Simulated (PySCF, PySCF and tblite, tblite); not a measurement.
**C₅H₇N₃S: a path driven as rotation about a bond, and NMR exchange**

Aim: the barrier and rate of rotation about a bond in C₅H₇N₃S (`C/C=N/c1sncc1N`), and what it does to NMR lines.

Computed with tblite 0.8.0 (tight binding) and PySCF 2.14.0 (DFT, with response routines of our own); each step states its level. Atoms count from 0 throughout.

### Step 1. The molecule as given

16 atoms, charge 0, multiplicity 1; geometry from: force field or distance geometry start.

Bonds of the start (Å): C0–C1 1.51, C0–H10 1.09, C0–H11 1.09, C0–H9 1.09, C1–H12 1.12, C1–N2 1.27, C3–C7 1.39, C3–S4 1.71, C6–C7 1.43, C6–H13 1.08, C7–N8 1.37, N2–C3 1.37, N5–C6 1.33, N8–H14 1.02, N8–H15 1.01, S4–N5 1.66.

### Step 2. GFN2-xTB relaxation, start minimum

Job settings and geometry (Å):

```
{"job": {"xc": "GFN2-xTB", "basis": "xTB", "kind": "relax"}, "charge": 0, "multiplicity": 1}
C      2.941600    -0.301200     0.665200
C      1.482100     0.091700     0.608000
N      0.939600     0.400400    -0.502400
C     -0.388500     0.737100    -0.404000
S     -0.937900     2.352600    -0.573500
N     -2.553200     2.041200    -0.321300
C     -2.687900     0.735700    -0.132700
C     -1.500200    -0.056000    -0.170600
N     -1.456400    -1.414300    -0.022600
H      3.011300    -1.309500     1.079700
H      3.378300    -0.268900    -0.331600
H      3.456800     0.389000     1.330700
H      0.939300     0.085600     1.592500
H     -3.687800     0.366500     0.040800
H     -2.307600    -1.951300    -0.169700
H     -0.637200    -1.889700    -0.365400
```

Started as:

```console
$ OMP_NUM_THREADS=1 python ens_run.py task.json out
```

One launch serves the whole session.

Standard output:

```text
step      E/eV     max force
  0    -714.15544    1.779
  1    -714.26497    0.804
  2    -714.30674    0.441
  3    -714.31839    0.420
  4    -714.32444    0.247
  5    -714.32880    0.164
  6    -714.33189    0.149
  7    -714.33408    0.111
  8    -714.33575    0.092
  9    -714.33740    0.111
 10    -714.33934    0.123
 11    -714.34178    0.145
 12    -714.34502    0.167
 13    -714.34925    0.188
 14    -714.35395    0.185
 15    -714.35821    0.146
 16    -714.36155    0.146
 17    -714.36416    0.141
 18    -714.36669    0.139
 19    -714.36953    0.146
 20    -714.37286    0.149
 21    -714.37673    0.184
 22    -714.38052    0.150
 23    -714.38380    0.143
 24    -714.38704    0.130
 25    -714.39025    0.156
 26    -714.39352    0.179
 27    -714.39668    0.171
 28    -714.39978    0.120
 29    -714.40278    0.155
 30    -714.40601    0.141
 31    -714.40904    0.124
 32    -714.41162    0.108
 33    -714.41350    0.105
 34    -714.41528    0.148
 35    -714.41687    0.094
 36    -714.41829    0.077
 37    -714.41907    0.073
 38    -714.41977    0.057
 39    -714.42047    0.061
 40    -714.42106    0.047
 41    -714.42161    0.062
 42    -714.42234    0.072
 43    -714.42356    0.090
 44    -714.42535    0.121
 45    -714.42718    0.117
 46    -714.42844    0.079
 47    -714.42931    0.072
 48    -714.43019    0.088
 49    -714.43132    0.091
 50    -714.43231    0.073
 51    -714.43285    0.056
 52    -714.43310    0.050
 53    -714.43328    0.048
 54    -714.43365    0.043
 55    -714.43409    0.051
 56    -714.43464    0.061
 57    -714.43515    0.077
 58    -714.43568    0.077
 59    -714.43629    0.063
 60    -714.43694    0.051
 61    -714.43741    0.058
 62    -714.43771    0.048
 63    -714.43802    0.041
 64    -714.43837    0.040
 65    -714.43874    0.039
 66    -714.43908    0.044
 67    -714.43944    0.047
 68    -714.43981    0.058
 69    -714.44020    0.048
 70    -714.44051    0.036
 71    -714.44081    0.043
 72    -714.44115    0.049
 73    -714.44180    0.083
 74    -714.44258    0.101
 75    -714.44338    0.084
 76    -714.44395    0.065
 77    -714.44424    0.053
 78    -714.44464    0.047
 79    -714.44496    0.044
 80    -714.44518    0.039
 81    -714.44537    0.029
 82    -714.44559    0.028
 83    -714.44577    0.025
 84    -714.44588    0.022
 85    -714.44596    0.022
 86    -714.44605    0.031
 87    -714.44616    0.028
 88    -714.44629    0.023
 89    -714.44638    0.031
 90    -714.44646    0.030
 91    -714.44656    0.035
 92    -714.44667    0.025
 93    -714.44675    0.019
 94    -714.44680    0.019
 95    -714.44684    0.024
 96    -714.44689    0.025
 97    -714.44694    0.018
 98    -714.44700    0.021
 99    -714.44706    0.020
100    -714.44710    0.014
101    -714.44714    0.011
102    -714.44716    0.009
103    -714.44717    0.007
104    -714.44718    0.007
105    -714.44719    0.006
106    -714.44719    0.005
107    -714.44720    0.005
108    -714.44720    0.002
```

Gain 0.292 eV; displacement 0.39 Å root mean square.

### Step 3. Relaxed scan, rotation

Job settings and geometry (Å):

```
{"job": {"xc": "GFN2-xTB", "basis": "xTB", "coordinate": [["t", [6, 7, 8, 14], 0.25], ["t", [6, 7, 8, 15], 0.25], ["t", [3, 7, 8, 14], 0.25], ["t", [3, 7, 8, 15], 0.25]], "kind": "drive"}, "charge": 0, "multiplicity": 1}
C      2.941075    -0.319214     0.567771
C      1.478173    -0.080062     0.652724
N      0.903533     0.671897    -0.188257
C     -0.434926     0.891233    -0.242134
S     -1.042041     2.438226    -0.757511
N     -2.601600     1.971438    -0.701132
C     -2.712571     0.716034    -0.357458
C     -1.512720     0.030028    -0.069220
N     -1.444069    -1.291531     0.347188
H      3.141630    -1.386692     0.477779
H      3.356757     0.204361    -0.287965
H      3.424427     0.029751     1.479723
H      0.954089    -0.560870     1.487392
H     -3.695573     0.281316    -0.288692
H     -2.215778    -1.857016     0.021990
H     -0.548004    -1.729957     0.180797
```

Standard output:

```text
point  coordinate     E/eV
  0     17.000     -714.42728
  1     31.800     -714.37843
  2     46.700     -714.30670
  3     61.800     -714.23803
  4     77.000     -714.18068
  5     92.300     -714.15872
  6    107.600     -714.17074
  7    122.800     -714.21221
  8    137.800     -714.27128
  9    152.700     -714.31851
 10    167.500     -714.34924
 11    182.300     -714.36289
```

The highest point is number 5, 6.2 kcal/mol above the first.

### Step 4. Nudged elastic band, leg 1

The job, as its differences from that of step 3:

```diff
@@ -1,2 +1,2 @@
-{"job": {"xc": "GFN2-xTB", "basis": "xTB", "coordinate": [["t", [6, 7, 8, 14], 0.25], ["t", [6, 7, 8, 15], 0.25], ["t", [3, 7, 8, 14], 0.25], ["t", [3, 7, 8, 15], 0.25]], "kind": "drive"}, "charge": 0, "multiplicity": 1}
+{"job": {"xc": "GFN2-xTB", "basis": "xTB", "kind": "neb"}, "charge": 0, "multiplicity": 1}
 C      2.941075    -0.319214     0.567771
```

Standard output:

```text
image   E - E0 / eV
  0       0.0000
  1       0.0853
  2       0.2327
  3       0.2858
  4       0.1768
  5       0.0941
  6       0.0806
```

The highest point is number 3, 6.6 kcal/mol above the first.

### Step 5. Saddle search, leg 1

Job settings and geometry (Å):

```
{"job": {"xc": "GFN2-xTB", "basis": "xTB", "kind": "saddle"}, "charge": 0, "multiplicity": 1}
C      2.907910    -0.382632     0.338656
C      1.477195    -0.031702     0.505554
N      0.843680     0.549677    -0.416775
C     -0.483431     0.851092    -0.395181
S     -1.042793     2.452751    -0.742974
N     -2.621633     2.032929    -0.689129
C     -2.764330     0.755879    -0.464030
C     -1.582384     0.011197    -0.276324
N     -1.571820    -1.388036    -0.054691
H      3.036535    -1.461643     0.419135
H      3.268548    -0.044216    -0.627917
H      3.494324     0.077573     1.132447
H      1.025329    -0.287332     1.473413
H     -3.753849     0.338051    -0.413125
H     -0.929567    -1.855711    -0.685774
H     -1.303715    -1.617877     0.896715
```

Standard output:

```text
step      E/eV     max force
  0    -714.16140   0.0372
  1    -714.15793   0.1409
  2    -714.15959   0.0273
  3    -714.15906   0.0378
  4    -714.15895   0.0787
  5    -714.15918   0.0157
  6    -714.15923   0.0132
  7    -714.15923   0.0033
lowest wavenumbers (cm-1): -287.8 43.8 97.7 109.7 161.3 207.4
```

Point group C1; 1 imaginary mode, 288i cm⁻¹, carried by H14, H15. Steps downhill from it reached both ends.

### Step 6. Saddle search, other pyramid

Job settings and geometry (Å):

```
{"job": {"xc": "GFN2-xTB", "basis": "xTB", "kind": "saddle"}, "charge": 0, "multiplicity": 1}
C      2.909523    -0.386972     0.342517
C      1.485641    -0.018306     0.529521
N      0.834999     0.533845    -0.398847
C     -0.487457     0.847143    -0.374868
S     -1.040514     2.454543    -0.704773
N     -2.621105     2.036944    -0.673636
C     -2.767872     0.757092    -0.470659
C     -1.589561     0.007906    -0.279375
N     -1.582069    -1.392607    -0.066969
H      3.041704    -1.454983     0.512665
H      3.236014    -0.131844    -0.661109
H      3.522837     0.139954     1.072366
H      1.054123    -0.233869     1.515757
H     -3.758417     0.340006    -0.436428
H     -2.150707    -1.644696     0.735049
H     -1.931849    -1.899248    -0.873457
```

Standard output:

```text
step      E/eV     max force
  0    -714.14948   0.5825
  1    -714.17605   0.2890
  2    -714.18841   0.2505
  3    -714.19342   0.1711
  4    -714.19261   0.5215
  5    -714.19560   0.0963
  6    -714.19761   0.0317
  7    -714.19844   0.1439
  8    -714.19841   0.0156
  9    -714.19913   0.0491
 10    -714.19878   0.0082
 11    -714.19920   0.0093
 12    -714.19949   0.0181
 13    -714.19968   0.0173
 14    -714.19976   0.0140
 15    -714.19977   0.0024
lowest wavenumbers (cm-1): -247.7 84.4 99.0 113.1 168.7 211.5
```

Point group C1; 1 imaginary mode, 248i cm⁻¹, carried by H14, H15. Steps downhill from it reached both ends.

### Step 7. Shieldings, start: BHandHLYP/pcSseg-1 in chloroform

Job settings and geometry (Å):

```
{"job": {"kind": "nmr", "xc": "BHandHLYP", "basis": "pcSseg-1", "solvent": "chloroform", "pop": false}, "charge": 0, "multiplicity": 1}
C      2.941075    -0.319214     0.567771
C      1.478173    -0.080062     0.652724
N      0.903533     0.671897    -0.188257
C     -0.434926     0.891233    -0.242134
S     -1.042041     2.438226    -0.757511
N     -2.601600     1.971438    -0.701132
C     -2.712571     0.716034    -0.357458
C     -1.512720     0.030028    -0.069220
N     -1.444069    -1.291531     0.347188
H      3.141630    -1.386692     0.477779
H      3.356757     0.204361    -0.287965
H      3.424427     0.029751     1.479723
H      0.954089    -0.560870     1.487392
H     -3.695573     0.281316    -0.288692
H     -2.215778    -1.857016     0.021990
H     -0.548004    -1.729957     0.180797
```

Standard output:

```text
coarse grid: 14584 points
cycle   1  E = -756.7703092813  dE =  2.037e+00  |g| = 4.422e-01  |ddm| = 3.986e+00
cycle   2  E = -756.7893765959  dE = -1.907e-02  |g| = 4.094e-01  |ddm| = 7.617e-01
cycle   3  E = -756.8225869531  dE = -3.321e-02  |g| = 9.072e-02  |ddm| = 3.753e-01
cycle   4  E = -756.8242608012  dE = -1.674e-03  |g| = 4.404e-02  |ddm| = 1.110e-01
cycle   5  E = -756.8246834452  dE = -4.226e-04  |g| = 1.150e-02  |ddm| = 4.460e-02
cycle   6  E = -756.8247158782  dE = -3.243e-05  |g| = 3.891e-03  |ddm| = 1.389e-02
cycle   7  E = -756.8247207840  dE = -4.906e-06  |g| = 1.513e-03  |ddm| = 4.860e-03
final grid: 138368 points
cycle   8  E = -756.8681169841  dE = -1.829e-05  |g| = 3.376e-03  |ddm| = 1.582e-02
cycle   9  E = -756.8681176095  dE = -6.253e-07  |g| = 3.054e-03  |ddm| = 5.168e-03
cycle  10  E = -756.8681197106  dE = -2.101e-06  |g| = 5.146e-04  |ddm| = 2.634e-03
cycle  11  E = -756.8681197721  dE = -6.153e-08  |g| = 1.740e-04  |ddm| = 5.905e-04
cycle  12  E = -756.8681197834  dE = -1.126e-08  |g| = 6.576e-05  |ddm| = 2.950e-04
cycle  13  E = -756.8681197849  dE = -1.503e-09  |g| = 2.318e-05  |ddm| = 9.869e-05
cycle  14  E = -756.8681197852  dE = -3.070e-10  |g| = 1.390e-05  |ddm| = 5.283e-05
converged SCF energy = -756.8681197852

GIAO shielding tensors (ppm)
atom      isotropic    diamagn.    paramagn.     s11        s22        s33       span
  0 C      158.288     248.128     -89.840    141.148    146.061    187.655     46.507
  1 C       13.965     258.177    -244.213    -75.074    -16.775    133.743    208.817
  2 N      -83.574     332.368    -415.942   -380.050   -100.210    229.538    609.588
  3 C       22.333     254.152    -231.818    -31.058     -1.712     99.770    130.828
  4 S      140.954    1057.306    -916.352   -110.568    226.941    306.489    417.057
  5 N      -65.168     336.122    -401.289   -301.630   -139.237    245.364    546.994
  6 C       27.343     250.557    -223.214    -54.384     23.992    112.421    166.805
  7 C       49.684     251.566    -201.881     -4.965     21.808    132.210    137.175
  8 N      216.413     321.876    -105.463    167.258    208.172    273.810    106.552
  9 H       29.391      28.602       0.789     26.123     27.730     34.321      8.198
 10 H       29.537      29.158       0.379     25.979     28.655     33.977      7.998
 11 H       29.356      27.257       2.099     26.672     26.896     34.501      7.829
 12 H       23.826      34.216     -10.389     20.687     22.447     28.344      7.656
 13 H       23.670      28.397      -4.727     20.222     24.668     26.120      5.898
 14 H       28.413      31.347      -2.934     20.465     26.389     38.385     17.920
 15 H       28.216      35.639      -7.423     20.137     28.740     35.770     15.633
```

Run time: 16 s. Hardware: 1 thread of AMD EPYC 9R45, shared host; peak memory 0.96 GiB.

This run: HOMO -6.87 eV, LUMO -0.32 eV; dipole 6.03 D.

[end of part 1 of 2]
